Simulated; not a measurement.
# TiNb3B: a trial structure relaxed, part 2 of 4

Where does this trial cell of TiNb3B go when cell and atoms are let free?

DFT PBE, scalar-relativistic, plane waves, PAW. The steps go on from the part before.

## 3. A loose first relaxation

Input file input.yaml:

```yaml
crystal:
  lattice:
    - [4.07949211, 0.0, 0.0]
    - [-2.03974605, 3.5329438, 0.0]
    - [0.0, 0.0, 4.71923148]
  atoms:
    - { symbol: Ti, position: [0.0, 0.0, 0.5] }
    - { symbol: Nb, position: [0.45770504, 0.0, 0.5] }
    - { symbol: Nb, position: [0.0, 0.45770504, 0.5] }
    - { symbol: Nb, position: [0.54229496, 0.54229496, 0.5] }
    - { symbol: B, position: [0.0, 0.0, 0.0] }
basis:
  ecutwfc: 420
kpoints:
  mp_grid: { grid: [6, 6, 4] }
hamiltonian:
  xc: pbe
scf:
  occupations: { method: gaussian, width: 0.1 }
  lower_state_search: "off"
output:
  forces: true
  stress: true
  eigenvalues: true
relax:
  adjacent_minimum: "off"
  f_tol: 0.04
  max_steps: 70
  cell: { stress_tol: 0.4 }
```

The run is started by

```sh
> dft run input.yaml --threads 1 --pin off --max-ram 2560MiB --backend cpu --events-out ev --progress --plain --runs-dir out
```

What it wrote:

```text
Warning: RAYON_NUM_THREADS=1 ignored (pool sized by the plan → 1); use --threads N
Engine: dft, x86_64-unknown-linux-gnu
Pseudopotentials: kind: paw
Pseudopotential: Ti, paw, valence charge 12, recommended cutoff 420 eV (normal), Ti.paw
Pseudopotential: Nb, paw, valence charge 13, recommended cutoff 420 eV (normal), Nb.paw
Pseudopotential: B, paw, valence charge 3, recommended cutoff 420 eV (normal), B.paw
Functional definition: PBE
  parameter kappa = 0.804
  parameter beta = 0.06672455060314922
  exchange = pbe_x(kappa = kappa, mu = beta*pi^2/3)
  correlation = pbe_c(beta = beta)
Crystal: 5 atoms, lattice volume = 68.016 Å³
Basis set: ecut = 420 eV, 1323 PW (Γ), exchange–correlation on 60×60×64 points (8 copies of the dense FFT grid, shifted against one another)
Bands: 33, of which v1, the nominal top of the filled ones, is band 27 counted from 1 (26 counted from 0)
Symmetry: 12 space group operations
Space group: P-62m (ITA 189), of the structure as read, at distance tolerance 4.1e-5 Å
k-points: 21 of 144 (time reversal used)
Non-local potential: Ti, projectors of the file, l = 0: 3, l = 1: 2, l = 2: 3, l = 3: 1
Non-local potential: Nb, projectors of the file, l = 0: 3, l = 1: 2, l = 2: 2, l = 3: 1
Non-local potential: B, projectors of the file, l = 0: 2, l = 1: 2, l = 2: 1
PAW form: soft (Blöchl's): semilocal exchange-correlation on the pseudo side does not see the compensation charge
PAW one-centre angular grid: Ti, 590 points (default); XC on 64 Gauss nodes
PAW one-centre angular grid: Nb, 590 points (default); XC on 64 Gauss nodes
PAW one-centre angular grid: B, 110 points (default); XC on 64 Gauss nodes
Initial density: superposition of atomic densities (neutral atoms: chi_scale 0, normalization atom), corrected by the library's trained network
Initial wavefunctions: pseudopotential atomic-orbital guess
Functional: x = pbe(κ = 0.804, μ = 0.2195149727645171), c = pbe(β = 0.06672455060314922)
SCF iter   1: F=—  HF=-16278.800579 eV  |F-HF|=—  |Δ(HF+E_count)|=         —  Δρ=7.71e-2  dr2=7.21e0  ethr=1.77e-3  ⟨swp⟩=7.1  Hψ=3347  notcnv=0
preconditioner: auto → LDOS  [metal: Δε(μ)=0.048 eV  Ē_g=6.256 eV  σ=0.100 eV  W_gap=0.26  n_scr=20 (ndim 8)  ℏωp=21.1 eV  f_vac=0.051  D(μ)=2.58/eV (n_scr^D=20)  β→1.0]
SCF iter   2: F=—  HF=-16277.724350 eV  |F-HF|=—  |Δ(HF+E_count)|=    1.08e0  Δρ=2.57e-2  dr2=4.48e-1  ethr=1.77e-3  ⟨swp⟩=3.4  Hψ=1610  notcnv=0  defer=21
SCF iter   3: F=—  HF=-16277.606647 eV  |F-HF|=—  |Δ(HF+E_count)|=   1.18e-1  Δρ=4.37e-3  dr2=7.38e-3  ethr=8.30e-4  ⟨swp⟩=3.0  Hψ=1395  notcnv=0  defer=23
SCF iter   4: F=—  HF=-16277.604923 eV  |F-HF|=—  |Δ(HF+E_count)|=   1.72e-3  Δρ=1.27e-3  dr2=9.73e-4  ethr=1.37e-5  ⟨swp⟩=2.0  Hψ=1300  notcnv=0  defer=23
SCF iter   5: F=—  HF=-16277.605068 eV  |F-HF|=—  |Δ(HF+E_count)|=   1.45e-4  Δρ=2.74e-4  dr2=5.48e-5  ethr=1.80e-6  ⟨swp⟩=2.1  Hψ=973  notcnv=0  defer=23
SCF iter   6: F=—  HF=-16277.605150 eV  |F-HF|=—  |Δ(HF+E_count)|=   8.17e-5  Δρ=9.68e-5  dr2=7.38e-6  ethr=1.02e-7  ⟨swp⟩=2.0  Hψ=916  notcnv=0  defer=23
SCF iter   7: F=—  HF=-16277.605153 eV  |F-HF|=—  |Δ(HF+E_count)|=   3.16e-6  Δρ=2.56e-5  dr2=5.42e-7  ethr=1.37e-8  ⟨swp⟩=2.0  Hψ=902  notcnv=0  defer=23
SCF iter   8: F=-16277.605153 eV  HF=-16277.605153 eV  |F-HF|=1.71e-8  |Δ(HF+E_count)|=   2.56e-8  Δρ=7.09e-6  dr2=4.66e-8  ethr=1.85e-10  ⟨swp⟩=11.9  Hψ=3410  notcnv=0
SCF 1 converged in 8 iterations: F = -16277.605153 eV  dr2 = 4.66e-8
relax step   1: F+E_penalty+E_count = -16277.60515281 eV  Δ(F+E_penalty+E_count) = +0.000e0 eV  max|allowed force component| = 3.348e0 eV/Å  Δτ_max = 0.0000 Å  P = +191.791 GPa  Ω = 68.016 Å³  (8 SCF iters, dr2 threshold 1.00e-7 eV, accepted)
Crystal: 5 atoms, lattice volume = 74.614 Å³
Basis set: ecut = 420 eV, 1473 PW (Γ), exchange–correlation on 60×60×64 points (8 copies of the dense FFT grid, shifted against one another)
Initial density: handed on by an earlier stage of this run
Initial wavefunctions: those handed on with the density
SCF iter   1: F=—  HF=-16288.228331 eV  |F-HF|=—  |Δ(HF+E_count)|=         —  Δρ=4.33e-2  dr2=3.58e0  ethr=3.10e-3  ⟨swp⟩=9.9  Hψ=3329  notcnv=0
preconditioner: auto → LDOS  [metal: Δε(μ)=0.039 eV  Ē_g=5.421 eV  σ=0.100 eV  W_gap=0.22  n_scr=20 (ndim 8)  ℏωp=20.2 eV  f_vac=0.033  D(μ)=2.49/eV (n_scr^D=20)  β→1.0]
SCF iter   2: F=—  HF=-16288.263029 eV  |F-HF|=—  |Δ(HF+E_count)|=   3.47e-2  Δρ=7.11e-2  dr2=5.40e0  ethr=3.10e-3  ⟨swp⟩=3.2  Hψ=1620  notcnv=0  defer=24
SCF iter   3: F=—  HF=-16287.601779 eV  |F-HF|=—  |Δ(HF+E_count)|=   6.61e-1  Δρ=1.01e-2  dr2=8.88e-2  ethr=3.10e-3  ⟨swp⟩=2.7  Hψ=1173  notcnv=0  defer=19
SCF iter   4: F=—  HF=-16287.591985 eV  |F-HF|=—  |Δ(HF+E_count)|=   9.79e-3  Δρ=3.02e-3  dr2=8.67e-3  ethr=1.65e-4  ⟨swp⟩=2.1  Hψ=973  notcnv=0  defer=18
SCF iter   5: F=—  HF=-16287.591082 eV  |F-HF|=—  |Δ(HF+E_count)|=   9.02e-4  Δρ=7.20e-4  dr2=5.26e-4  ethr=1.60e-5  ⟨swp⟩=2.0  Hψ=859  notcnv=0  defer=18
SCF iter   6: F=—  HF=-16287.591043 eV  |F-HF|=—  |Δ(HF+E_count)|=   3.87e-5  Δρ=1.81e-4  dr2=3.15e-5  ethr=9.75e-7  ⟨swp⟩=2.0  Hψ=964  notcnv=0  defer=18
SCF iter   7: F=—  HF=-16287.591104 eV  |F-HF|=—  |Δ(HF+E_count)|=   6.02e-5  Δρ=5.16e-5  dr2=2.80e-6  ethr=5.83e-8  ⟨swp⟩=2.4  Hψ=1131  notcnv=0  defer=17
SCF iter   8: F=—  HF=-16287.591103 eV  |F-HF|=—  |Δ(HF+E_count)|=   1.73e-7  Δρ=2.45e-5  dr2=6.08e-7  ethr=9.26e-10  ⟨swp⟩=10.7  Hψ=3288  notcnv=0
SCF iter   9: F=-16287.591103 eV  HF=-16287.591103 eV  |F-HF|=1.46e-8  |Δ(HF+E_count)|=   8.01e-8  Δρ=4.16e-6  dr2=1.73e-8  ethr=9.26e-10  ⟨swp⟩=4.4  Hψ=2291  notcnv=0
SCF 2 converged in 9 iterations: F = -16287.591103 eV  dr2 = 1.73e-8
relax step   2: F+E_penalty+E_count = -16287.59110332 eV  Δ(F+E_penalty+E_count) = -9.986e0 eV  max|allowed force component| = 1.654e0 eV/Å  Δτ_max = 0.0158 Å  P = +117.401 GPa  Ω = 74.614 Å³  energy of the carried Pulay correction = -5.424e-3 eV  (9 SCF iters, dr2 threshold 5.00e-7 eV, accepted)
Crystal: 5 atoms, lattice volume = 80.976 Å³
Basis set: ecut = 420 eV, 1569 PW (Γ), exchange–correlation on 60×60×64 points (8 copies of the dense FFT grid, shifted against one another)
SCF iter   1: F=—  HF=-16294.251768 eV  |F-HF|=—  |Δ(HF+E_count)|=         —  Δρ=3.00e-2  dr2=1.71e0  ethr=3.10e-3  ⟨swp⟩=9.2  Hψ=3181  notcnv=0
preconditioner: auto → LDOS  [metal: Δε(μ)=0.072 eV  Ē_g=4.852 eV  σ=0.100 eV  W_gap=0.38  n_scr=20 (ndim 8)  ℏωp=19.4 eV  f_vac=0.029  D(μ)=5.10/eV (n_scr^D=58)  β→1.0]
SCF iter   2: F=—  HF=-16294.042375 eV  |F-HF|=—  |Δ(HF+E_count)|=   2.09e-1  Δρ=1.26e-2  dr2=1.13e-1  ethr=3.10e-3  ⟨swp⟩=2.4  Hψ=1113  notcnv=0  defer=17
SCF iter   3: F=—  HF=-16294.035172 eV  |F-HF|=—  |Δ(HF+E_count)|=   7.20e-3  Δρ=4.48e-3  dr2=3.64e-2  ethr=2.09e-4  ⟨swp⟩=2.3  Hψ=1277  notcnv=0  defer=17
SCF iter   4: F=—  HF=-16294.027811 eV  |F-HF|=—  |Δ(HF+E_count)|=   7.36e-3  Δρ=1.03e-3  dr2=5.73e-4  ethr=6.74e-5  ⟨swp⟩=2.0  Hψ=986  notcnv=0  defer=16
SCF iter   5: F=—  HF=-16294.027918 eV  |F-HF|=—  |Δ(HF+E_count)|=   1.07e-4  Δρ=2.32e-4  dr2=7.86e-5  ethr=1.06e-6  ⟨swp⟩=2.6  Hψ=1294  notcnv=0  defer=16
SCF iter   6: F=—  HF=-16294.027958 eV  |F-HF|=—  |Δ(HF+E_count)|=   4.00e-5  Δρ=7.56e-5  dr2=8.62e-6  ethr=1.45e-7  ⟨swp⟩=2.0  Hψ=861  notcnv=0  defer=16
SCF iter   7: F=-16294.027957 eV  HF=-16294.027957 eV  |F-HF|=1.69e-8  |Δ(HF+E_count)|=   1.17e-6  Δρ=1.38e-5  dr2=8.54e-8  ethr=9.26e-10  ⟨swp⟩=8.2  Hψ=3484  notcnv=0
SCF 3 converged in 7 iterations: F = -16294.027957 eV  dr2 = 8.54e-8
relax step   3: F+E_penalty+E_count = -16294.02795681 eV  Δ(F+E_penalty+E_count) = -6.437e0 eV  max|allowed force component| = 1.304e0 eV/Å  Δτ_max = 0.0115 Å  P = +75.202 GPa  Ω = 80.976 Å³  energy of the carried Pulay correction = -1.020e-2 eV  (7 SCF iters, dr2 threshold 5.00e-7 eV, accepted)
[... from here on, the SCF cycles and remarks between the steps are left out ...]
relax step   4: F+E_penalty+E_count = -16298.56356923 eV  Δ(F+E_penalty+E_count) = -4.536e0 eV  max|allowed force component| = 1.322e0 eV/Å  Δτ_max = 0.0185 Å  P = +47.654 GPa  Ω = 87.350 Å³  energy of the carried Pulay correction = -1.460e-2 eV  (8 SCF iters, dr2 threshold 5.00e-7 eV, accepted)
relax step   5: F+E_penalty+E_count = -16301.75934785 eV  Δ(F+E_penalty+E_count) = -3.196e0 eV  max|allowed force component| = 5.424e-1 eV/Å  Δτ_max = 0.0559 Å  P = +26.786 GPa  Ω = 92.363 Å³  energy of the carried Pulay correction = -1.782e-2 eV  (8 SCF iters, dr2 threshold 5.00e-7 eV, accepted)
relax step   6: F+E_penalty+E_count = -16303.26381445 eV  Δ(F+E_penalty+E_count) = -1.504e0 eV  max|allowed force component| = 3.580e-2 eV/Å  Δτ_max = 0.0397 Å  P = +9.458 GPa  Ω = 97.683 Å³  energy of the carried Pulay correction = -2.103e-2 eV  (7 SCF iters, dr2 threshold 5.00e-7 eV, accepted)
relax step   7: F+E_penalty+E_count = -16303.68124837 eV  Δ(F+E_penalty+E_count) = -4.174e-1 eV  max|allowed force component| = 5.482e-2 eV/Å  Δτ_max = 0.0107 Å  P = +3.887 GPa  Ω = 96.933 Å³  energy of the carried Pulay correction = -2.059e-2 eV  (7 SCF iters, dr2 threshold 5.00e-7 eV, accepted)
relax step   8: F+E_penalty+E_count = -16303.72079374 eV  Δ(F+E_penalty+E_count) = -3.955e-2 eV  max|allowed force component| = 7.451e-2 eV/Å  Δτ_max = 0.0002 Å  P = -0.064 GPa  Ω = 98.746 Å³  energy of the carried Pulay correction = -2.164e-2 eV  (6 SCF iters, dr2 threshold 5.00e-7 eV, accepted)
relax step   9: F+E_penalty+E_count = -16303.72271545 eV  Δ(F+E_penalty+E_count) = -1.922e-3 eV  max|allowed force component| = 9.070e-2 eV/Å  Δτ_max = 0.0051 Å  P = +0.053 GPa  Ω = 98.496 Å³  energy of the carried Pulay correction = -2.150e-2 eV  (6 SCF iters, dr2 threshold 3.47e-7 eV, accepted)
relax step  10: F+E_penalty+E_count = -16303.65802230 eV  Δ(F+E_penalty+E_count) = +6.469e-2 eV  max|allowed force component| = 4.565e-1 eV/Å  Δτ_max = 0.0943 Å  P = +0.855 GPa  Ω = 95.971 Å³  energy of the carried Pulay correction = -2.002e-2 eV  (7 SCF iters, dr2 threshold 5.00e-7 eV, rejected (line search))
relax step  11: F+E_penalty+E_count = -16303.72729583 eV  Δ(F+E_penalty+E_count) = -4.580e-3 eV  max|allowed force component| = 1.085e-1 eV/Å  Δτ_max = 0.0121 Å  P = +0.114 GPa  Ω = 98.324 Å³  energy of the carried Pulay correction = -2.140e-2 eV  (8 SCF iters, accepted)
relax step  12: F+E_penalty+E_count = -16303.73301031 eV  Δ(F+E_penalty+E_count) = -5.714e-3 eV  max|allowed force component| = 6.716e-3 eV/Å  Δτ_max = 0.0276 Å  P = -0.571 GPa  Ω = 99.107 Å³  energy of the carried Pulay correction = -2.185e-2 eV  (6 SCF iters, dr2 threshold 5.00e-7 eV, accepted)
relax step  13: F+E_penalty+E_count = -16303.73490085 eV  Δ(F+E_penalty+E_count) = -1.891e-3 eV  max|allowed force component| = 8.826e-3 eV/Å  Δτ_max = 0.0056 Å  P = +0.089 GPa  Ω = 98.064 Å³  energy of the carried Pulay correction = -2.125e-2 eV  (6 SCF iters, dr2 threshold 5.00e-7 eV, accepted)
relax step  14: F+E_penalty+E_count = -16303.73538767 eV  Δ(F+E_penalty+E_count) = -4.868e-4 eV  max|allowed force component| = 6.962e-3 eV/Å  Δτ_max = 0.0035 Å  P = +0.022 GPa  Ω = 98.360 Å³  energy of the carried Pulay correction = -2.142e-2 eV  (6 SCF iters, dr2 threshold 5.00e-7 eV, accepted)
relax step  15: F+E_penalty+E_count = -16303.73539082 eV  Δ(F+E_penalty+E_count) = -3.145e-6 eV  max|allowed force component| = 3.502e-3 eV/Å  Δτ_max = 0.0018 Å  P = +0.000 GPa  Ω = 98.376 Å³  energy of the carried Pulay correction = -2.143e-2 eV  (6 SCF iters, accepted)
relax step  16: F+E_penalty+E_count = -16304.33050490 eV  Δ(F+E_penalty+E_count) = -5.951e-1 eV  max|allowed force component| = 2.093e-2 eV/Å  Δτ_max = 0.0000 Å  P = +6.807 GPa  Ω = 98.376 Å³  stress off target by 9.82e0 GPa  SCF on the basis re-selected at this cell (its energy is not comparable with the rows above)  (7 SCF iters)
relax step  17: F+E_penalty+E_count = -16304.47066692 eV  Δ(F+E_penalty+E_count) = -1.402e-1 eV  max|allowed force component| = 1.659e-1 eV/Å  Δτ_max = 0.0236 Å  P = +2.800 GPa  Ω = 101.195 Å³  energy of the carried Pulay correction = -7.626e-4 eV  (6 SCF iters, dr2 threshold 5.00e-7 eV, accepted)
relax step  18: F+E_penalty+E_count = -16304.50821389 eV  Δ(F+E_penalty+E_count) = -3.755e-2 eV  max|allowed force component| = 4.496e-2 eV/Å  Δτ_max = 0.0353 Å  P = +0.099 GPa  Ω = 104.139 Å³  energy of the carried Pulay correction = -1.766e-3 eV  (7 SCF iters, dr2 threshold 5.00e-7 eV, accepted)
relax step  19: F+E_penalty+E_count = -16304.50933384 eV  Δ(F+E_penalty+E_count) = -1.120e-3 eV  max|allowed force component| = 1.907e-2 eV/Å  Δτ_max = 0.0070 Å  P = -0.019 GPa  Ω = 104.099 Å³  energy of the carried Pulay correction = -1.747e-3 eV  (6 SCF iters, dr2 threshold 1.26e-7 eV, accepted)
relax step  20: F+E_penalty+E_count = -16304.50952776 eV  Δ(F+E_penalty+E_count) = -1.939e-4 eV  max|allowed force component| = 4.477e-3 eV/Å  Δτ_max = 0.0050 Å  P = -0.011 GPa  Ω = 104.009 Å³  energy of the carried Pulay correction = -1.712e-3 eV  (6 SCF iters, accepted)
Basis set: ecut = 420 eV, 2047 PW (Γ), exchange–correlation on 80×80×60 points (8 copies of the dense FFT grid, shifted against one another)
iter 1 solved again at ethr=1.67e-8 eV; its pass at ethr=3.10e-3 eV (dr2=9.01e-6 eV) is discarded
SCF iter   1: F=—  HF=-16304.510897 eV  |F-HF|=—  |Δ(HF+E_count)|=         —  Δρ=1.57e-4  dr2=1.40e-6  ethr=1.67e-8  ⟨swp⟩=4.7  Hψ=5100  notcnv=0
preconditioner: auto → Kerker (q_TF=auto, 2.446 Å⁻¹)  [metal: Δε(μ)=0.027 eV  Ē_g=3.188 eV  σ=0.100 eV  W_gap=0.15  n_scr=26 (ndim 8)  ℏωp=17.1 eV  f_vac=0.000  D(μ)=7.16/eV (n_scr^D=70)]
SCF iter   2: F=—  HF=-16304.510973 eV  |F-HF|=—  |Δ(HF+E_count)|=   7.60e-5  Δρ=8.02e-5  dr2=3.28e-7  ethr=2.58e-9  ⟨swp⟩=2.0  Hψ=849  notcnv=0
SCF iter   3: F=—  HF=-16304.511003 eV  |F-HF|=—  |Δ(HF+E_count)|=   3.04e-5  Δρ=5.09e-6  dr2=5.40e-9  ethr=6.08e-10  ⟨swp⟩=2.3  Hψ=1081  notcnv=0
iter 4 did not close the SCF: its close was put off for the readings that it lacked (scf_convergence_deferred on its scf_iter line)
SCF iter   4: F=-16304.511004 eV  HF=-16304.511004 eV  |F-HF|=7.09e-11  |Δ(HF+E_count)|=   7.85e-8  Δρ=6.20e-7  dr2=3.46e-10  ethr=1.00e-11  ⟨swp⟩=2.0  Hψ=930  notcnv=0
iter 5 did not close the SCF: its close was put off for the readings that it lacked (scf_convergence_deferred on its scf_iter line)
SCF iter   5: F=-16304.511004 eV  HF=-16304.511004 eV  |F-HF|=2.73e-11  |Δ(HF+E_count)|=  2.13e-10  Δρ=2.14e-7  dr2=4.22e-11  ethr=1.00e-12  ⟨swp⟩=2.0  Hψ=826  notcnv=0
SCF iter   6: F=-16304.511004 eV  HF=-16304.511004 eV  |F-HF|=3.64e-12  |Δ(HF+E_count)|=  2.91e-11  Δρ=4.56e-8  dr2=2.72e-12  ethr=1.00e-12  ⟨swp⟩=1.8  Hψ=1537  notcnv=0
SCF 21 converged in 6 iterations: F = -16304.511004 eV  dr2 = 2.72e-12
relax step  21: F+E_penalty+E_count = -16304.51100351 eV  Δ(F+E_penalty+E_count) = -1.476e-3 eV  max|allowed force component| = 4.445e-3 eV/Å  Δτ_max = 0.0000 Å  P = -0.025 GPa  Ω = 104.009 Å³  stress off target by 3.12e-2 GPa  SCF on the basis re-selected at this cell (its energy is not comparable with the rows above)  (6 SCF iters)
basis re-selected at this cell: Δ(F+E_penalty+E_count) = -1.476e-3 eV, ΔP = -0.014 GPa vs the last step (what re-selecting the basis moved, of the pressure what is left beyond the Pulay correction that the steps carried, after the strain that the cell walked since its last selection, with what the two solves' SCF thresholds leave and, on support functions, any second-order correction that the steps lacked; it is no measure of the basis error at this ecutwfc). The dense FFT grid was sized anew with the basis: this SCF ran on 40×40×30 points, the steps before it on 36×36×30, so part of this shift can come from that change (see relax.cell in the input reference). This SCF's stress stands 3.12e-2 GPa from its target on what of the cell is left free (relax.cell.stress_tol is 4.00e-1 GPa) and its largest allowed force component is 4.44e-3 eV/Å (relax.f_tol is 4.00e-2 eV/Å): within both
SCF converged after 6 iterations
Free energy (F): -16304.511004 eV
Harris-Foulkes:  -16304.511004 eV  (|F-HF|=3.64e-12)
Internal energy: -16304.475209 eV  (E = F + TS)
E sigma→0 (E₀):  -16304.493106 eV
Entropy (-TS):   -0.035794 eV (-7.159 meV/atom)
Fermi energy:    11.586790 eV
--- Per-component energies (eV) ---
  E_band       = -618.685457
  E_kinetic    = 1500.078954
  E_local      = -4475.326436  (includes V_loc(G=0)·N_el)
  E_nonlocal   = 389.325642
  E_hartree    = 1629.552743
  E_xc         = -650.107585
  E_vxc        = -790.880576  (∫ρ·V_xc dr)
  E_paw        = -10349.572208  (= ΣΔE_a)
  E_vpaw       = -500.988691  (= ΣTr[D̂ρ^β])
  E_aug_tail   = 0.000151  (compensation charges beyond the density's cutoff)
  E_ewald      = -4348.426470
  E_smearing   = -0.035794  (= −TS)
  E_closure    = 0.000000  (closes the sum)
  Σ components = -16304.511004   (vs F -16304.511004, Δ=0.00e0)
--- Forces (eV/Å), atoms counted from 1 ---
  atom   1  Ti    -0.00000000     0.00000000     0.00000000
  atom   2  Nb     0.00444472    -0.00000000     0.00000000
  atom   3  Nb    -0.00222236     0.00384924     0.00000000
  atom   4  Nb    -0.00222236    -0.00384924     0.00000000
  atom   5  B     -0.00000000     0.00000000     0.00000000
  max |Σ_I F_I| component: 6.07e-17 eV/Å
--- Stress (GPa, compression-positive) ---
       -0.031200      -0.000000       0.000000
       -0.000000      -0.031200       0.000000
        0.000000       0.000000      -0.012466
  P = ⅓ Tr σ = -0.0250 GPa (-0.250 kbar)
--- Band table (eV; the first three rows and the last of 21) ---
  k-point 0: bands = ["-44.3811", "-43.4722", "-43.2139", "-43.2139", "-21.0899", "-21.0899", "-20.6795", "-20.4141", "-19.7085", "-19.5401", "-19.5401", "-19.4758", "-19.4758", "-18.9085", "-18.5709", "-18.5709", "4.4266", "7.3995", "8.2815", "8.2815", "8.4425", "9.5506", "10.0237", "10.0237", "10.0422", "11.2063", "11.2063", "12.0380", "12.0380", "12.2199", "12.2199", "12.5067", "14.2629"]
  k-point 1: bands = ["-44.3812", "-43.4718", "-43.2135", "-43.2135", "-21.0887", "-21.0887", "-20.6805", "-20.4126", "-19.7203", "-19.5394", "-19.5394", "-19.4847", "-19.4847", "-18.9080", "-18.5705", "-18.5705", "5.0550", "7.4888", "8.2684", "8.3321", "8.3321", "8.8851", "8.8851", "9.0825", "10.4933", "11.0972", "12.2301", "12.2301", "12.6870", "12.6870", "12.9800", "12.9800", "14.1196"]
  k-point 2: bands = ["-44.3814", "-43.4714", "-43.2132", "-43.2132", "-21.0874", "-21.0874", "-20.6815", "-20.4112", "-19.7321", "-19.5387", "-19.5387", "-19.4936", "-19.4936", "-18.9075", "-18.5702", "-18.5702", "6.3441", "7.1447", "7.7767", "8.3223", "8.3223", "8.3852", "8.3852", "8.7159", "9.6119", "12.2423", "12.2423", "12.6794", "12.9242", "13.4854", "13.4854", "14.1217", "14.1217"]
  k-point 20: bands = ["-44.3701", "-43.3535", "-43.3535", "-43.2086", "-20.8850", "-20.8850", "-20.6726", "-19.7500", "-19.7500", "-19.6278", "-19.6214", "-19.6214", "-19.4906", "-19.0887", "-19.0887", "-18.8202", "6.2019", "8.9125", "8.9125", "8.9533", "9.7975", "9.7975", "10.1849", "10.1849", "10.2688", "10.5924", "10.5924", "10.7884", "11.8628", "11.8628", "12.0879", "13.3629", "13.3629"]
--- Relaxed structure (19 steps of the walk, 18 accepted, 2 SCFs on fresh bases) ---
  F+E_penalty+E_count = -16304.51100351 eV   max|allowed force component| = 4.445e-3 eV/Å   (the final SCF, on the basis selected at the relaxed cell)
  cell:  # Å, volume = 104.0090 Å³
    - [5.420518921988024, -3.83569555844923e-9, 0.0]
    - [-2.710259457672202, 4.694307090053717, 0.0]
    - [0.0, 0.0, 4.087505741469184]
  atoms:
    - { symbol: Ti, position: [1.2672467420952335e-18, 1.3518218348931228e-18, 0.49999999999999994] }
    - { symbol: Nb, position: [0.4829394679381633, 3.709972772712982e-19, 0.49999999999999994] }
    - { symbol: Nb, position: [8.326672684688674e-17, 0.48293946793816317, 0.49999999999999994] }
    - { symbol: Nb, position: [0.5170605320618369, 0.5170605320618367, 0.49999999999999994] }
    - { symbol: B, position: [1.2672467420952335e-18, 1.3518218348931218e-18, 0.0] }
```

It took 81 s on 1 thread of AMD EPYC 7R43 (Zen 3), shared host; peak memory 0.45 GiB.

Relaxation path:

| step | energy from step 1 (eV/cell) | largest force component (eV/Å) | pressure (GPa) | volume (Å³) |
| --- | --- | --- | --- | --- |
| 1 | 0.0000 | 3.3483 | 191.79 | 68.02 |
| 2 | -9.9860 | 1.6542 | 117.40 | 74.61 |
| 3 | -16.4228 | 1.3043 | 75.20 | 80.98 |
| 4 | -20.9584 | 1.3218 | 47.65 | 87.35 |
| 5 | -24.1542 | 0.5424 | 26.79 | 92.36 |
| 6 | -25.6587 | 0.0358 | 9.46 | 97.68 |
| 7 | -26.0761 | 0.0548 | 3.89 | 96.93 |
| 8 | -26.1156 | 0.0745 | -0.06 | 98.75 |
| 9 | -26.1176 | 0.0907 | 0.05 | 98.50 |
| 10 | -26.0529 | 0.4565 | 0.86 | 95.97 |
| 11 | -26.1221 | 0.1085 | 0.11 | 98.32 |
| 12 | -26.1279 | 0.0067 | -0.57 | 99.11 |
| 13 | -26.1297 | 0.0088 | 0.09 | 98.06 |
| 14 | -26.1302 | 0.0070 | 0.02 | 98.36 |
| 15 | -26.1302 | 0.0035 | 0.00 | 98.38 |
| 16 | -26.7254 | 0.0209 | 6.81 | 98.38 |
| 17 | -26.8655 | 0.1659 | 2.80 | 101.20 |
| 18 | -26.9031 | 0.0450 | 0.10 | 104.14 |
| 19 | -26.9042 | 0.0191 | -0.02 | 104.10 |
| 20 | -26.9044 | 0.0045 | -0.01 | 104.01 |
| 21 | -26.9059 | 0.0044 | -0.02 | 104.01 |

Step 1 is the start. Steps 16, 21 each repeat the geometry before them on a plane-wave basis chosen anew, so the energy can jump there without any move. Step 10 was tried and not accepted.

|  | before | after | change |
| --- | --- | --- | --- |
| a (Å) | 4.079 | 5.421 | +32.9 % |
| b (Å) | 4.079 | 5.421 | +32.9 % |
| c (Å) | 4.719 | 4.088 | -13.4 % |
| volume (Å³/atom) | 13.60 | 20.80 | +52.9 % |
| shortest distance (Å) | 1.867 | 2.044 | +9.5 % |
| space group (0.01 Å) | P-62m | P-62m | same |

The run keeps the 12 symmetry operations of the start, so it could not have lowered the symmetry.

[end of part 2 of 4]
